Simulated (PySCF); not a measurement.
# CH5BrOSi2 (SMILES [SiH3][SiH]1OC1Br) at 4 levels

We compute a comparison of 4 runs (HF/STO-3G, B3LYP/6-31G*, PBE0/def2-TZVP) of CH5BrOSi2. The job is set up through a Python script.

Program for the calculation: PySCF 2.14.0.

1 further run of the same task is left out (set aside as unsound or not needed).

## (1) The structure to begin with

CH5BrOSi2 has 10 atoms, charge 0, and is taken as a singlet. SMILES: `[SiH3][SiH]1OC1Br`. Geometry: relaxed at PBE0-D4/def2-TZVP.

Bond lengths: Si1–Si2 2.331 Å, Si2–O3 1.692 Å, Si2–C4 1.817 Å, O3–C4 1.418 Å, C4–Br5 1.935 Å, Si1–H6 1.486 Å, Si1–H7 1.486 Å, Si1–H8 1.484 Å, Si2–H9 1.481 Å, C4–H10 1.085 Å. Some angles: Si1–Si2–O3 115.5°, Si1–Si2–C4 122.7°, O3–Si2–C4 47.5°, Si2–O3–C4 70.9°, Si2–C4–O3 61.6°, Si2–C4–Br5 121.0°, O3–C4–Br5 114.7°, Si1–Si2–H9 118.4°, O3–Si2–H9 114.9°, C4–Si2–H9 117.0°.

## (2) Energy and forces at HF/STO-3G (run 1)

Input file calc.py:

```python
import pyscf.grad
from pyscf import gto, scf

mol = gto.M(
    atom='''
Si  -1.128500  -0.253600   1.518200
Si   0.300000   0.645900  -0.089400
O    1.709500  -0.240900  -0.388800
C    0.873300  -0.297500  -1.532000
Br   1.579500   0.599200  -3.093900
H   -0.583300  -0.003600   2.878000
H   -2.460400   0.394800   1.397000
H   -1.247300  -1.713300   1.277100
H    0.466900   2.116800  -0.139100
H    0.573600  -1.299000  -1.824200
''',
    verbose=4,
    basis='sto-3g',
    max_memory=1860,
)

mf = scf.RHF(mol)
mf.conv_tol = 1e-10
mf.kernel()
if not mf.converged:
    mf = mf.newton().run(mf.mo_coeff, mf.mo_occ)

energy = mf.e_tot
print(f'total energy: {energy:.8f} hartree')
grad = mf.Gradients().kernel()
dip = mf.dip_moment()
pop, q = mf.mulliken_pop()
```

The run is started by

```
$ OMP_NUM_THREADS=1 python calc.py
```

The log of the run:

```text
PySCF version 2.14.0

[... 66 lines left out ...]
converged SCF energy = -3230.01004398164
total energy: -3230.01004398 hartree
[... 11 lines left out ...]
Dipole moment(X, Y, Z, Debye): -3.00103,  0.19586,  2.66786
[... 23 lines left out ...]
pop of  2 O 2pz           1.25219
pop of  3 C 1s            1.99306
pop of  3 C 2s            1.27376
pop of  3 C 2px           1.05030
pop of  3 C 2py           1.03460
pop of  3 C 2pz           0.82818
pop of  4 Br 1s           2.00000
pop of  4 Br 2s           1.99983
pop of  4 Br 3s           1.99954
pop of  4 Br 4s           1.94569
pop of  4 Br 2px          1.99996
pop of  4 Br 2py          1.99995
pop of  4 Br 2pz          1.99985
pop of  4 Br 3px          1.99806
pop of  4 Br 3py          1.99723
pop of  4 Br 3pz          1.99160
pop of  4 Br 4px          1.87640
pop of  4 Br 4py          1.82322
pop of  4 Br 4pz          1.46069
pop of  4 Br 3dxy         1.99989
pop of  4 Br 3dyz         1.99952
pop of  4 Br 3dz^2        1.99970
pop of  4 Br 3dxz         1.99970
pop of  4 Br 3dx2-y2      1.99998
pop of  5 H 1s            1.13765
pop of  6 H 1s            1.14222
pop of  7 H 1s            1.13715
pop of  8 H 1s            1.12853
pop of  9 H 1s            0.93429
 ** Mulliken atomic charges  **
charge of    0Si =      0.49648
charge of    1Si =      0.62303
charge of    2O =     -0.36898
charge of    3C =     -0.17988
charge of    4Br =     -0.09080
charge of    5H =     -0.13765
charge of    6H =     -0.14222
charge of    7H =     -0.13715
charge of    8H =     -0.12853
charge of    9H =      0.06571
```

Run time: 4.5 s. Hardware: 1 thread of Intel Xeon at 2.70GHz, shared host; peak memory 0.12 GiB.

## (3) Energy and forces at B3LYP/6-31G(d) (spherical functions) (run 2)

Input file run.py:

```python
from pyscf import gto, dft

mol = gto.M(
    atom=[
    ('Si', (-1.128500, -0.253600, 1.518200)),
    ('Si', (0.300000, 0.645900, -0.089400)),
    ('O', (1.709500, -0.240900, -0.388800)),
    ('C', (0.873300, -0.297500, -1.532000)),
    ('Br', (1.579500, 0.599200, -3.093900)),
    ('H', (-0.583300, -0.003600, 2.878000)),
    ('H', (-2.460400, 0.394800, 1.397000)),
    ('H', (-1.247300, -1.713300, 1.277100)),
    ('H', (0.466900, 2.116800, -0.139100)),
    ('H', (0.573600, -1.299000, -1.824200)),
],
    verbose=4,
    basis='6-31g*',
    spin=0,
    max_memory=1860,
    charge=0,
)

mf = dft.RKS(mol)
mf.xc = 'b3lyp'
mf.grids.level = 5
mf.conv_tol = 1e-10
mf.kernel()
if not mf.converged:
    mf = mf.newton().run(mf.mo_coeff, mf.mo_occ)

energy = mf.e_tot
print('Final energy', energy)
grad = mf.nuc_grad_method().kernel()
dip = mf.dip_moment()
pop, q = mf.mulliken_pop()
```

The run is started by

```
$ OMP_NUM_THREADS=1 python run.py
```

The log of the run:

```text
PySCF version 2.14.0

[... 80 lines left out ...]
converged SCF energy = -3269.16418439171
Final energy -3269.1641843917077
[... 12 lines left out ...]
Dipole moment(X, Y, Z, Debye): -2.58560, -0.03482,  1.98590
[... 78 lines left out ...]
pop of  4 Br 4pz          1.13891
pop of  4 Br 5px          0.51676
pop of  4 Br 5py          0.48191
pop of  4 Br 5pz          0.30351
pop of  4 Br 3dxy         1.38985
pop of  4 Br 3dyz         1.38937
pop of  4 Br 3dz^2        1.38898
pop of  4 Br 3dxz         1.38942
pop of  4 Br 3dx2-y2      1.38986
pop of  4 Br 4dxy         0.58334
pop of  4 Br 4dyz         0.58356
pop of  4 Br 4dz^2        0.58370
pop of  4 Br 4dxz         0.58364
pop of  4 Br 4dx2-y2      0.58341
pop of  4 Br 5dxy         0.03003
pop of  4 Br 5dyz         0.03926
pop of  4 Br 5dz^2        0.03692
pop of  4 Br 5dxz         0.03726
pop of  4 Br 5dx2-y2      0.03013
pop of  5 H 1s            0.50575
pop of  5 H 2s            0.53382
pop of  6 H 1s            0.50605
pop of  6 H 2s            0.54050
pop of  7 H 1s            0.50599
pop of  7 H 2s            0.53298
pop of  8 H 1s            0.50646
pop of  8 H 2s            0.54402
pop of  9 H 1s            0.52830
pop of  9 H 2s            0.27413
 ** Mulliken atomic charges  **
charge of    0Si =      0.14345
charge of    1Si =      0.47067
charge of    2O =     -0.49490
charge of    3C =     -0.06187
charge of    4Br =     -0.07937
charge of    5H =     -0.03957
charge of    6H =     -0.04655
charge of    7H =     -0.03897
charge of    8H =     -0.05048
charge of    9H =      0.19757
```

It took 85 s on 1 thread of Intel Xeon at 2.70GHz, shared host; peak memory 1.1 GiB.

## (4) Energy and forces at B3LYP/6-31G(d) (Cartesian functions) (run 3)

Input file run.py:

```python
import pyscf.grad
from pyscf import gto, dft

molecule = gto.Mole()
molecule.atom = '''
Si    -2.132556    -0.479235     2.868982
Si     0.566918     1.220574    -0.168942
O      3.230487    -0.455235    -0.734726
C      1.650298    -0.562194    -2.895060
Br     2.984822     1.132324    -5.846624
H     -1.102277    -0.006803     5.438632
H     -4.649482     0.746064     2.639947
H     -2.357055    -3.237668     2.413369
H      0.882313     4.000172    -0.262861
H      1.083947    -2.454754    -3.447238
'''
molecule.max_memory = 1860
molecule.unit = 'bohr'
molecule.basis = '6-31g*'
molecule.verbose = 3
molecule.cart = True
molecule.build()

ks = dft.RKS(molecule)
ks.xc = 'b3lyp'
ks.grids.level = 5
ks.conv_tol = 1e-10
ks.kernel()
if not ks.converged:
    ks = ks.newton().run(ks.mo_coeff, ks.mo_occ)

energy = ks.e_tot
print('E = %.10f Eh' % energy)
grad = ks.Gradients().kernel()
ks.analyze()
```

The run is started by

```
$ OMP_NUM_THREADS=1 python run.py
```

The log of the run:

```text
converged SCF energy = -3269.17809411877
[... 12 lines left out ...]
MO #3   energy= -66.1452781928519  occ= 2
[... 9 lines left out ...]
MO #13  energy= -6.51521136885511  occ= 2
[... 9 lines left out ...]
MO #23  energy= -2.61794336414719  occ= 2
[... 9 lines left out ...]
MO #33  energy= -0.445309190061549 occ= 2
[... 9 lines left out ...]
MO #43  energy= -0.00920323734313866 occ= 0
[... 9 lines left out ...]
MO #53  energy= 0.210250672838225  occ= 0
[... 9 lines left out ...]
MO #63  energy= 0.39589902853338   occ= 0
[... 9 lines left out ...]
MO #73  energy= 0.665153784053046  occ= 0
[... 9 lines left out ...]
MO #83  energy= 0.994524462646089  occ= 0
[... 9 lines left out ...]
MO #93  energy= 1.67802045427321   occ= 0
[... 9 lines left out ...]
MO #103 energy= 2.85539742326216   occ= 0
[... 9 lines left out ...]
MO #113 energy= 90.3734618184335   occ= 0
[... 11 lines left out ...]
Dipole moment(X, Y, Z, Debye): -2.58745, -0.03192,  1.99224
```

It took 89 s on 1 thread of Intel Xeon at 2.70GHz, shared host; peak memory 1.2 GiB.

## (5) Energy and gradient at PBE0/def2-TZVP (run 4)

Input file job.py:

```python
import pyscf.grad
from pyscf import gto, dft

system = gto.M(
    atom=[
    ('Si', (-1.128500, -0.253600, 1.518200)),
    ('Si', (0.300000, 0.645900, -0.089400)),
    ('O', (1.709500, -0.240900, -0.388800)),
    ('C', (0.873300, -0.297500, -1.532000)),
    ('Br', (1.579500, 0.599200, -3.093900)),
    ('H', (-0.583300, -0.003600, 2.878000)),
    ('H', (-2.460400, 0.394800, 1.397000)),
    ('H', (-1.247300, -1.713300, 1.277100)),
    ('H', (0.466900, 2.116800, -0.139100)),
    ('H', (0.573600, -1.299000, -1.824200)),
],
    verbose=3,
    charge=0,
    basis='def2-tzvp',
    max_memory=1860,
)

mf = dft.RKS(system)
mf.xc = 'pbe0'
mf.grids.level = 5
mf.conv_tol = 1e-10
mf.kernel()
if not mf.converged:
    mf = mf.newton().run(mf.mo_coeff, mf.mo_occ)

e_final = mf.e_tot
print('E(%s) = %.9f' % ('PBE0', e_final))
grad = mf.Gradients().kernel()
mf.analyze()
```

The run is started by

```
$ OMP_NUM_THREADS=1 python job.py
```

The log of the run:

```text
converged SCF energy = -3268.8497821735
[... 25 lines left out ...]
MO #16  energy= -3.69699825933314  occ= 2
[... 17 lines left out ...]
MO #34  energy= -0.42086304550442  occ= 2
[... 17 lines left out ...]
MO #52  energy= 0.134677496185899  occ= 0
[... 17 lines left out ...]
MO #70  energy= 0.338473482569309  occ= 0
[... 17 lines left out ...]
MO #88  energy= 0.685115832054748  occ= 0
[... 17 lines left out ...]
MO #106 energy= 1.06392731795779   occ= 0
[... 17 lines left out ...]
MO #124 energy= 1.42434427322728   occ= 0
[... 17 lines left out ...]
MO #142 energy= 1.78034102363159   occ= 0
[... 17 lines left out ...]
MO #160 energy= 2.33102791110395   occ= 0
[... 17 lines left out ...]
MO #178 energy= 3.31307997154168   occ= 0
[... 17 lines left out ...]
MO #196 energy= 5.6688854927079    occ= 0
[... 17 lines left out ...]
MO #214 energy= 43.821661505714    occ= 0
[... 11 lines left out ...]
Dipole moment(X, Y, Z, Debye): -2.51052, -0.04847,  2.05592
```

Run time: 8.2 min. Hardware: 1 thread of Intel Xeon at 2.70GHz, shared host; peak memory 1.8 GiB.

## (6) Overview of the runs

```
run                               level  integration grid  Cartesian functions   energy (Eh)  dipole moment (D)  HOMO energy (eV)  LUMO energy (eV)  wall time
  1                           HF/STO-3G                 –                   no  -3230.010044               4.02             -6.99              8.13      4.5 s
  2  B3LYP/6-31G* (spherical functions)                 5                   no  -3269.164184               3.26             -6.89             -1.39       85 s
  3  B3LYP/6-31G* (Cartesian functions)                 5                  yes  -3269.178094               3.27             -6.89             -1.39       89 s
  4                      PBE0/def2-TZVP                 5                   no  -3268.849782               3.25             -7.23             -1.50    8.2 min
```

## (7) Results

| quantity | value |
| --- | --- |
| run 4: total energy | -3268.84978 Eh |
| run 4: dipole moment | 3.25 D |
| run 4: HOMO energy | -7.23 eV |
| run 4: LUMO energy | -1.50 eV |
| run 4: HOMO–LUMO gap | 5.73 eV |
| run 4: largest force on an atom | 0.025 eV/Å |

What this shows: The dipole moment (its size) runs from 3.25 D (PBE0/def2-TZVP) to 4.02 D (HF/STO-3G). The two ends differ in method and basis. The HOMO–LUMO gap runs from 5.49 eV (B3LYP/6-31G*) to 15.12 eV (HF/STO-3G). Totals of different functionals can't be ranked against each other. In run 1 the basis is minimal, so the values are rough. All runs together took 11 min, the longest 8.2 min.
